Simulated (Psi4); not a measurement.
# CH2NOSn (SMILES O=C=[N][SnH2]): UDSD-PBEP86/def2-SVP (core potential, density fitting for correlation)

What is the energy change on altering one bond length of CH2NOSn at UDSD-PBEP86/def2-SVP (core potential, density fitting for correlation)? 

The results are computed with Psi4 1.11.

2 further runs of the same task are left out: 2 set aside as unsound or not needed.

### 1 The system as given

CH2NOSn: 6 atoms, total charge 0, spin state doublet. SMILES: `O=C=[N][SnH2]`. Geometry: relaxed at PBE0-D4/def2-TZVP.

Bond lengths: O1–C2 1.169 Å, C2–N3 1.200 Å, N3–Sn4 2.028 Å, Sn4–H5 1.720 Å, Sn4–H6 1.722 Å. Angles: O1–C2–N3 177.0°, C2–N3–Sn4 143.1°, N3–Sn4–H5 103.3°, N3–Sn4–H6 104.0°, H5–Sn4–H6 112.0°.

### 2 A single-point energy at UDSD-PBEP86/def2-SVP (core potential, density fitting for correlation)

Contents of ch2nosn.xyz:

```xyz
6
CH2NOSn
O      1.570300    -2.129800     1.227400
C      1.069400    -1.201300     0.724700
N      0.608600    -0.217300     0.215700
Sn    -1.068500     0.526400    -0.649600
H     -0.474600     1.299100    -2.067100
H     -1.663100     1.659000     0.502600
```

Contents of run_ase.py:

```python
import numpy as np
from ase.calculators.psi4 import Psi4
from ase.io import read

atoms = read('ch2nosn.xyz')
calc = Psi4(atoms=atoms, method='dsd-pbep86', basis='def2-SVP', memory='2200MB', num_threads=1, charge=0, multiplicity=2, label='ch2nosn', reference='uks')
calc.psi4.set_options({'puream': True, 'e_convergence': 1e-09, 'd_convergence': 1e-08, 'scf_type': 'pk', 'dft_radial_points': 99, 'dft_spherical_points': 590, 'num_frozen_docc': 7, 'maxiter': 100})
atoms.calc = calc

print(f'energy: {atoms.get_potential_energy():.6f} eV')
```

Command:

```sh
python run_ase.py
```

ch2nosn.dat:

```text
[...]
    !!!  WARNING: ECP capability is in beta. Please check occupations closely.  !!!
[...]
  Running in c1 symmetry.
[...]
  Nuclear repulsion =  157.383906890994950
[...]
  Multiplicity = 2
[...]
  Nalpha       = 23
  Nbeta        = 22
[...]
    Number of basis functions: 78
[...]
   @UKS iter   1:  -382.21206049304107   -1.90332e+00   7.20310e-03 DIIS/ADIIS
[...]
   @UKS iter  16:  -382.34348860110339   -2.16005e-12   6.54501e-09 DIIS
[...]
   @S^2 Observed:                7.537473880E-01
[...]
    Orbital Energies [Eh]
    ---------------------
    Alpha Occupied:
       1A    -20.090735     2A    -15.137624     3A    -11.009268
       4A     -5.635364     5A     -3.880148     6A     -3.877157
       7A     -3.873527     8A     -1.315016     9A     -1.264108
      10A     -1.255848    11A     -1.255155    12A     -1.251139
      13A     -1.250572    14A     -1.111720    15A     -0.699062
      16A     -0.633813    17A     -0.576378    18A     -0.575077
      19A     -0.533133    20A     -0.449308    21A     -0.411123
      22A     -0.380404    23A     -0.306460
    Alpha Virtual:
      24A      0.040732    25A      0.085062    26A      0.102085
[...]
  @UKS Final Energy:  -382.34348860110339
   => Energetics <=
    Nuclear Repulsion Energy =            157.3839068909949503
    One-Electron Energy =                -918.2919385898192104
    Two-Electron Energy =                 389.9564913031330775
    DFT Exchange-Correlation Energy =     -11.3919482054121737
    Empirical Dispersion Energy =           0.0000000000000000
    VV10 Nonlocal Energy =                  0.0000000000000000
    Total Energy =                       -382.3434886011033882
[...]
 Multipole Moments:
 ------------------------------------------------------------------------------------
     Multipole            Electronic (a.u.)      Nuclear  (a.u.)        Total (a.u.)
 ------------------------------------------------------------------------------------
 L = 1.  Multiply by 2.5417464519 to convert [e a0] to [Debye]
 Dipole X            :        -40.1095257           38.9273594           -1.1821663
 Dipole Y            :         29.3842940          -28.7790784            0.6052156
 Dipole Z            :        -25.2972455           24.6250062           -0.6722393
 Magnitude           :                                                    1.4885257
[...]
```

Standard output:

```text
energy: -10412.151137 eV
```

Run time: 13 s. Hardware: 1 thread of AMD EPYC 9R45 (Zen 5), shared host; peak memory 0.89 GiB.

### 3 The distorted shape

Contents of input.json:

```json
{
  "schema_name": "qcschema_input",
  "schema_version": 1,
  "molecule": {
    "schema_name": "qcschema_molecule",
    "schema_version": 2,
    "symbols": ["O", "C", "N", "Sn", "H", "H"],
    "geometry": [2.63071797, -4.46283013, 3.12311824, 1.68415416, -2.70821942, 2.17315292, 0.81336836, -0.84872891, 1.21128232, -2.35589132, 0.5566604, -0.4238977, -0.89686402, 2.45494321, -3.90625287, -3.47952248, 2.69696421, 1.75344475],
    "molecular_charge": 0,
    "molecular_multiplicity": 2,
    "fix_symmetry": "c1"
  },
  "driver": "energy",
  "model": {
    "method": "dsd-pbep86",
    "basis": "def2-SVP"
  },
  "keywords": {
    "reference": "uks",
    "puream": true,
    "e_convergence": 1e-09,
    "d_convergence": 1e-08,
    "scf_type": "pk",
    "dft_radial_points": 99,
    "dft_spherical_points": 590,
    "num_frozen_docc": 7,
    "maxiter": 100
  }
}
```

Command:

```sh
psi4 --qcschema input.json -n 1 --memory 2200MB
```

stdout:

```text
[...]
    !!!  WARNING: ECP capability is in beta. Please check occupations closely.  !!!
[...]
  Running in c1 symmetry.
[...]
  Nuclear repulsion =  155.524930615842095
[...]
  Multiplicity = 2
[...]
  Nalpha       = 23
  Nbeta        = 22
[...]
    Number of basis functions: 78
[...]
   @UKS iter   1:  -382.16631187528833   -1.99607e+00   7.42481e-03 DIIS/ADIIS
[...]
   @UKS iter  18:  -382.30838931551045   -2.44427e-12   7.04840e-09 DIIS
[...]
   @S^2 Observed:                8.070616587E-01
[...]
    Orbital Energies [Eh]
    ---------------------
    Alpha Occupied:
       1A    -20.095828     2A    -15.143176     3A    -11.014909
       4A     -5.644023     5A     -3.888992     6A     -3.885345
       7A     -3.881548     8A     -1.319798     9A     -1.271156
      10A     -1.264175    11A     -1.261742    12A     -1.259337
      13A     -1.257512    14A     -1.117267    15A     -0.694437
      16A     -0.636402    17A     -0.580983    18A     -0.578821
      19A     -0.523617    20A     -0.430290    21A     -0.413911
      22A     -0.384060    23A     -0.314347
    Alpha Virtual:
      24A      0.009405    25A      0.046759    26A      0.092299
[...]
  @UKS Final Energy:  -382.30838931551045
   => Energetics <=
    Nuclear Repulsion Energy =            155.5249306158420950
    One-Electron Energy =                -914.3576661433996833
    Two-Electron Energy =                 387.8971848425957774
    DFT Exchange-Correlation Energy =     -11.3728386305486246
    Empirical Dispersion Energy =           0.0000000000000000
    VV10 Nonlocal Energy =                  0.0000000000000000
    Total Energy =                       -382.3083893155104533
[...]
 Multipole Moments:
 ------------------------------------------------------------------------------------
     Multipole            Electronic (a.u.)      Nuclear  (a.u.)        Total (a.u.)
 ------------------------------------------------------------------------------------
 L = 1.  Multiply by 2.5417464519 to convert [e a0] to [Debye]
 Dipole X            :        -40.3989948           39.1709151           -1.2280797
 Dipole Y            :         28.9135786          -28.4621977            0.4513809
 Dipole Z            :        -24.3719240           24.0436963           -0.3282277
 Magnitude           :                                                    1.3489470
[...]
```

The result, in JSON:

```text
{
 "driver": "energy",
 "model": {
  "method": "dsd-pbep86",
  "basis": "def2-SVP"
 },
 "success": true,
 "return_result": -382.60426372141467,
 "properties": {
  "calcinfo_nbasis": 78,
  "calcinfo_nmo": 78,
  "calcinfo_nalpha": 23,
  "calcinfo_nbeta": 22,
  "calcinfo_natom": 6,
  "nuclear_repulsion_energy": 155.5249306158421,
  "return_energy": -382.60426372141467,
  "scf_one_electron_energy": -914.3576661433997,
  "scf_two_electron_energy": 387.8971848425958,
  "scf_xc_energy": -11.372838630548625,
  "scf_dipole_moment": [-1.2280797144854532, 0.4513808821284364, -0.3282276908411781],
  "scf_total_energy": -382.30838931551045,
  "scf_iterations": 18
 }
}
```

Run time: 13 s. Hardware: 1 thread of AMD EPYC 9R45 (Zen 5), shared host; peak memory 0.86 GiB.

### 4 Results

At UDSD-PBEP86/def2-SVP (core potential, density fitting for correlation), 7 core orbitals frozen:

```
                                                                 quantity          value
                                                first shape: total energy  -382.63950 Eh
    first shape: HOMO energy (SCF part's orbitals) (highest over α and β)       -8.34 eV
     first shape: LUMO energy (SCF part's orbitals) (lowest over α and β)       -1.70 eV
                                                        first shape: ⟨S²⟩          0.754
                                            distorted shape: total energy  -382.60426 Eh
distorted shape: HOMO energy (SCF part's orbitals) (highest over α and β)       -8.55 eV
 distorted shape: LUMO energy (SCF part's orbitals) (lowest over α and β)       -2.05 eV
                                                    distorted shape: ⟨S²⟩          0.807
       energy change with the Sn4–H5 bond stretched from 1.720 to 2.236 Å       0.959 eV
```

In words: With the Sn4–H5 bond stretched from 1.720 to 2.236 Å the energy rises by 0.96 eV (22.1 kcal/mol). The first shape isn't relaxed at this level, so the change isn't measured from a minimum.
